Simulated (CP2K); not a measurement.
# C2H3ClSi (SMILES ClC1=C[SiH2]1): PBE/DZVP-MOLOPT-SR-GTH (core potential)

Aim: the vertical singlet–triplet gap of C2H3ClSi at PBE/DZVP-MOLOPT-SR-GTH (core potential), from 2 runs. 

The calculation is run with CP2K 2026.2.

2 further runs of the same task are left out: 2 set aside as unsound or not needed.

## Step 1: The molecule

The species is C2H3ClSi (7 atoms), meant as a singlet with charge 0. As SMILES, `ClC1=C[SiH2]1`. The coordinates come from a PBE0-D4/def2-TZVP relaxation.

Bond lengths: Cl1–C2 1.700 Å, C2–C3 1.327 Å, C2–Si4 1.804 Å, C3–Si4 1.819 Å, C3–H5 1.082 Å, Si4–H6 1.482 Å, Si4–H7 1.482 Å. Some angles: Cl1–C2–C3 135.8°, Cl1–C2–Si4 155.1°, C3–C2–Si4 69.2°, C2–C3–Si4 67.9°, C2–Si4–C3 43.0°, C2–C3–H5 137.0°, Si4–C3–H5 155.1°, C2–Si4–H6 121.6°, C2–Si4–H7 121.6°, C3–Si4–H6 121.6°.

## Step 2: A single-point energy at PBE/DZVP-MOLOPT-SR-GTH (core potential)

Contents of molecule.xyz:

```xyz
7

Cl    -1.169200    -2.293300     0.411500
C     -0.358000    -0.819900     0.163200
C      0.836800    -0.330000     0.466700
Si    -0.185900     0.871600    -0.438900
H      1.727500    -0.673800     0.975600
H     -0.837800     2.011300     0.248800
H      0.047800     1.166200    -1.872600
```

Contents of calc.inp:

```
&GLOBAL
 PROJECT calc
 RUN_TYPE ENERGY
 PRINT_LEVEL MEDIUM
&END GLOBAL
&FORCE_EVAL
 METHOD Quickstep
 &DFT
  BASIS_SET_FILE_NAME BASIS_MOLOPT
  POTENTIAL_FILE_NAME GTH_POTENTIALS
  &QS
   METHOD GPW
   EPS_DEFAULT 1.0E-10
  &END QS
  # plane-wave cutoff in Ry
  &MGRID
   CUTOFF 400
   REL_CUTOFF 50
   NGRIDS 4
  &END MGRID
  &POISSON
   PERIODIC NONE
   POISSON_SOLVER MULTIPOLE
  &END POISSON
  &SCF
   SCF_GUESS ATOMIC
   EPS_SCF 1.0E-06
   MAX_SCF 80
   ADDED_MOS 10
   &DIAGONALIZATION
    ALGORITHM STANDARD
   &END DIAGONALIZATION
   &MIXING
    METHOD BROYDEN_MIXING
    ALPHA 0.2
    NBUFFER 4
   &END MIXING
  &END SCF
  # functional
  &XC
   &XC_FUNCTIONAL PBE
   &END XC_FUNCTIONAL
  &END XC
  &PRINT
   &MOMENTS
    PERIODIC F
    REFERENCE COM
    MAX_MOMENT 1
   &END MOMENTS
   &MO ON
    ENERGIES T
    OCCUPATION_NUMBERS T
    NDIGITS 6
    &EACH
     QS_SCF 0
    &END EACH
    ADD_LAST NUMERIC
   &END MO
   &HIRSHFELD OFF
   &END HIRSHFELD
  &END PRINT
 &END DFT
 # atoms, cell and kinds
 &SUBSYS
  # box in angstrom
  &CELL
   ABC 9.9 11.3 9.8
   PERIODIC NONE
  &END CELL
  &TOPOLOGY
   COORD_FILE_NAME molecule.xyz
   COORD_FILE_FORMAT XYZ
   &CENTER_COORDINATES
   &END CENTER_COORDINATES
  &END TOPOLOGY
  &KIND Cl
   BASIS_SET DZVP-MOLOPT-SR-GTH-q7
   POTENTIAL GTH-PBE-q7
  &END KIND
  &KIND C
   BASIS_SET DZVP-MOLOPT-SR-GTH-q4
   POTENTIAL GTH-PBE-q4
  &END KIND
  &KIND Si
   BASIS_SET DZVP-MOLOPT-SR-GTH-q4
   POTENTIAL GTH-PBE-q4
  &END KIND
  &KIND H
   BASIS_SET DZVP-MOLOPT-SR-GTH-q1
   POTENTIAL GTH-PBE-q1
  &END KIND
 &END SUBSYS
&END FORCE_EVAL
```

On the command line:

```bash
OMP_NUM_THREADS=1 cp2k.psmp calc.inp > calc.out
```

Output:

```text
CP2K| version string:                                       CP2K version 2026.2
[...]
 GLOBAL| Method name                                                        CP2K
[...]
 GLOBAL| Run type                                                         ENERGY
[...]
 DFT| Spin restricted Kohn-Sham (RKS) calculation                            RKS
 DFT| Multiplicity                                                             1
[...]
 DFT| Charge                                                                   0
[...]
 FUNCTIONAL| PBE:
 QS| Method:                                                                 GPW
[...]
 QS| Density cutoff [a.u.]:                                                200.0
[...]
 QS| Relative density cutoff [a.u.]:                                        25.0
[...]
                             - Atoms:                                          7
[...]
                             - Spherical basis functions:                     67
[...]
 Number of electrons:                                                         22
[...]
     1 NoMix/Diag. 0.20E+00    1.2     1.18663928       -31.4950876618 -3.15E+01
[...]
    27 Broy./Diag. 0.20E+00    1.4     0.00000053       -31.9617945067  2.54E-06
  *** SCF run converged in    27 steps ***
[...]
  Overlap energy of the core charge distribution:               0.00000147047094
  Self energy of the core charge distribution:                -74.87319795564555
  Core Hamiltonian energy:                                     19.72096744114170
  Hartree energy:                                              31.80285220398364
  Exchange-correlation energy:                                 -8.61241766664636
  Total energy:                                               -31.96179450669563
[...]
                     Mulliken Population Analysis
 #  Atom  Element  Kind  Atomic population                           Net charge
       1     Cl       1          6.988360                              0.011640
       2     C        2          4.122565                             -0.122565
       3     C        2          4.092572                             -0.092572
       4     Si       3          3.936779                              0.063221
       5     H        4          0.953073                              0.046927
       6     H        4          0.953462                              0.046538
       7     H        4          0.953189                              0.046811
 # Total charge                             22.000000                 -0.000000
[...]
  Dipole moment [Debye]
    X=  0.6429851E+00 Y=  0.8073963E+00 Z= -0.6199520E-01  Total=      1.0340029
 ENERGY| Total FORCE_EVAL ( QS ) energy [hartree]            -31.961794506695625
[...]
```

Run time: 39 s. Hardware: 1 thread of Arm Neoverse V1, shared host; peak memory 1.2 GiB.

## Step 3: The triplet, same level

molecule.xyz is that of step 2.

Contents of qs.inp:

```
&GLOBAL
   PROJECT_NAME qs
   RUN_TYPE ENERGY
   PRINT_LEVEL MEDIUM
&END GLOBAL

&FORCE_EVAL
   METHOD QS
   &DFT
      BASIS_SET_FILE_NAME BASIS_MOLOPT
      POTENTIAL_FILE_NAME GTH_POTENTIALS
      CHARGE 0
      MULTIPLICITY 3
      SPIN_POLARIZED T
      &QS
         METHOD GPW
         EPS_DEFAULT 1.0E-10
      &END QS
      # real-space grids
      &MGRID
         CUTOFF 400
         REL_CUTOFF 50
         NGRIDS 4
      &END MGRID
      &POISSON
         PERIODIC NONE
         POISSON_SOLVER MULTIPOLE
      &END POISSON
      # self-consistent field
      &SCF
         SCF_GUESS ATOMIC
         EPS_SCF 1.0E-05
         MAX_SCF 40
         &OT ON
            MINIMIZER DIIS
            PRECONDITIONER FULL_ALL
         &END OT
         &OUTER_SCF
            EPS_SCF 1.0E-05
            MAX_SCF 2
         &END OUTER_SCF
      &END SCF
      # functional
      &XC
         &XC_FUNCTIONAL PBE
         &END XC_FUNCTIONAL
      &END XC
      # extra output
      &PRINT
         &MOMENTS
            PERIODIC F
            REFERENCE COM
            MAX_MOMENT 1
         &END MOMENTS
         &MO_CUBES
            NLUMO 2
            NHOMO -1
            WRITE_CUBE F
         &END MO_CUBES
         &HIRSHFELD OFF
         &END HIRSHFELD
      &END PRINT
   &END DFT
   &SUBSYS
      &CELL
         ABC [angstrom] 9.9 11.3 9.8
         PERIODIC NONE
      &END CELL
      &TOPOLOGY
         COORD_FILE_NAME molecule.xyz
         COORD_FILE_FORMAT XYZ
         &CENTER_COORDINATES
         &END CENTER_COORDINATES
      &END TOPOLOGY
      &KIND Cl
         BASIS_SET DZVP-MOLOPT-SR-GTH-q7
         POTENTIAL GTH-PBE-q7
      &END KIND
      &KIND C
         BASIS_SET DZVP-MOLOPT-SR-GTH-q4
         POTENTIAL GTH-PBE-q4
      &END KIND
      &KIND Si
         BASIS_SET DZVP-MOLOPT-SR-GTH-q4
         POTENTIAL GTH-PBE-q4
      &END KIND
      &KIND H
         BASIS_SET DZVP-MOLOPT-SR-GTH-q1
         POTENTIAL GTH-PBE-q1
      &END KIND
   &END SUBSYS
&END FORCE_EVAL
```

On the command line:

```bash
OMP_NUM_THREADS=1 cp2k.psmp qs.inp > qs.out
```

Output:

```text
CP2K| version string:                                       CP2K version 2026.2
[...]
 GLOBAL| Method name                                                        CP2K
[...]
 GLOBAL| Run type                                                         ENERGY
[...]
 DFT| Spin unrestricted (spin-polarized) Kohn-Sham calculation               UKS
 DFT| Multiplicity                                                             3
[...]
 DFT| Charge                                                                   0
[...]
 FUNCTIONAL| PBE:
 QS| Method:                                                                 GPW
[...]
 QS| Density cutoff [a.u.]:                                                200.0
[...]
 QS| Relative density cutoff [a.u.]:                                        25.0
[...]
                             - Atoms:                                          7
[...]
                             - Spherical basis functions:                     67
[...]
 Number of electrons:                                                         12
[...]
     1 OT DIIS     0.15E+00    1.9     0.08164488       -29.8856751004 -2.99E+01
[...]
     4 OT DIIS     0.15E+00    2.1     0.00000938       -31.7974460752 -1.23E-07
  *** SCF run converged in     4 steps ***
[...]
  Overlap energy of the core charge distribution:               0.00000147047094
  Self energy of the core charge distribution:                -74.87319795564555
  Core Hamiltonian energy:                                     19.97205854374665
  Hartree energy:                                              31.75394383639752
  Exchange-correlation energy:                                 -8.65025197014183
  Total energy:                                               -31.79744607517227
[...]
                     Mulliken Population Analysis
 #  Atom  Element  Kind  Atomic population (alpha,beta) Net charge  Spin moment
       1     Cl       1         3.583673     3.368830     0.047496     0.214843
       2     C        2         2.470341     1.675663    -0.146004     0.794678
       3     C        2         2.524287     1.600667    -0.124954     0.923619
       4     Si       3         1.957074     1.971388     0.071537    -0.014314
       5     H        4         0.478338     0.478171     0.043491     0.000167
       6     H        4         0.493220     0.452699     0.054081     0.040520
       7     H        4         0.493067     0.452581     0.054353     0.040486
 # Total charge and spin       12.000000    10.000000     0.000000     2.000000
[...]
  Dipole moment [Debye]
    X=  0.1317686E+00 Y=  0.8899221E+00 Z= -0.3065245E+00  Total=      0.9504112
[...]
 HOMO - LUMO gap [eV] :    0.660133
 ENERGY| Total FORCE_EVAL ( QS ) energy [hartree]            -31.797446075172267
[...]
```

Run time: 95 s. Hardware: 1 thread of Arm Neoverse V1, shared host; peak memory 1 GiB.

## Step 4: What came out

Level: PBE/DZVP-MOLOPT-SR-GTH (core potential).

```
                                        quantity         value
                           singlet: total energy  -31.96179 Eh
                          singlet: dipole moment        1.03 D
                            singlet: HOMO energy      -6.49 eV
                            singlet: LUMO energy      -1.26 eV
                          singlet: HOMO–LUMO gap       5.23 eV
                           triplet: total energy  -31.79745 Eh
                          triplet: dipole moment        0.95 D
     triplet: HOMO energy (highest over α and β)      -2.09 eV
                                   triplet: ⟨S²⟩         2.011
vertical energy of the triplet above the singlet      4.472 eV
```

What this shows: At this shape the triplet lies 4.47 eV (431 kJ/mol) above the singlet.
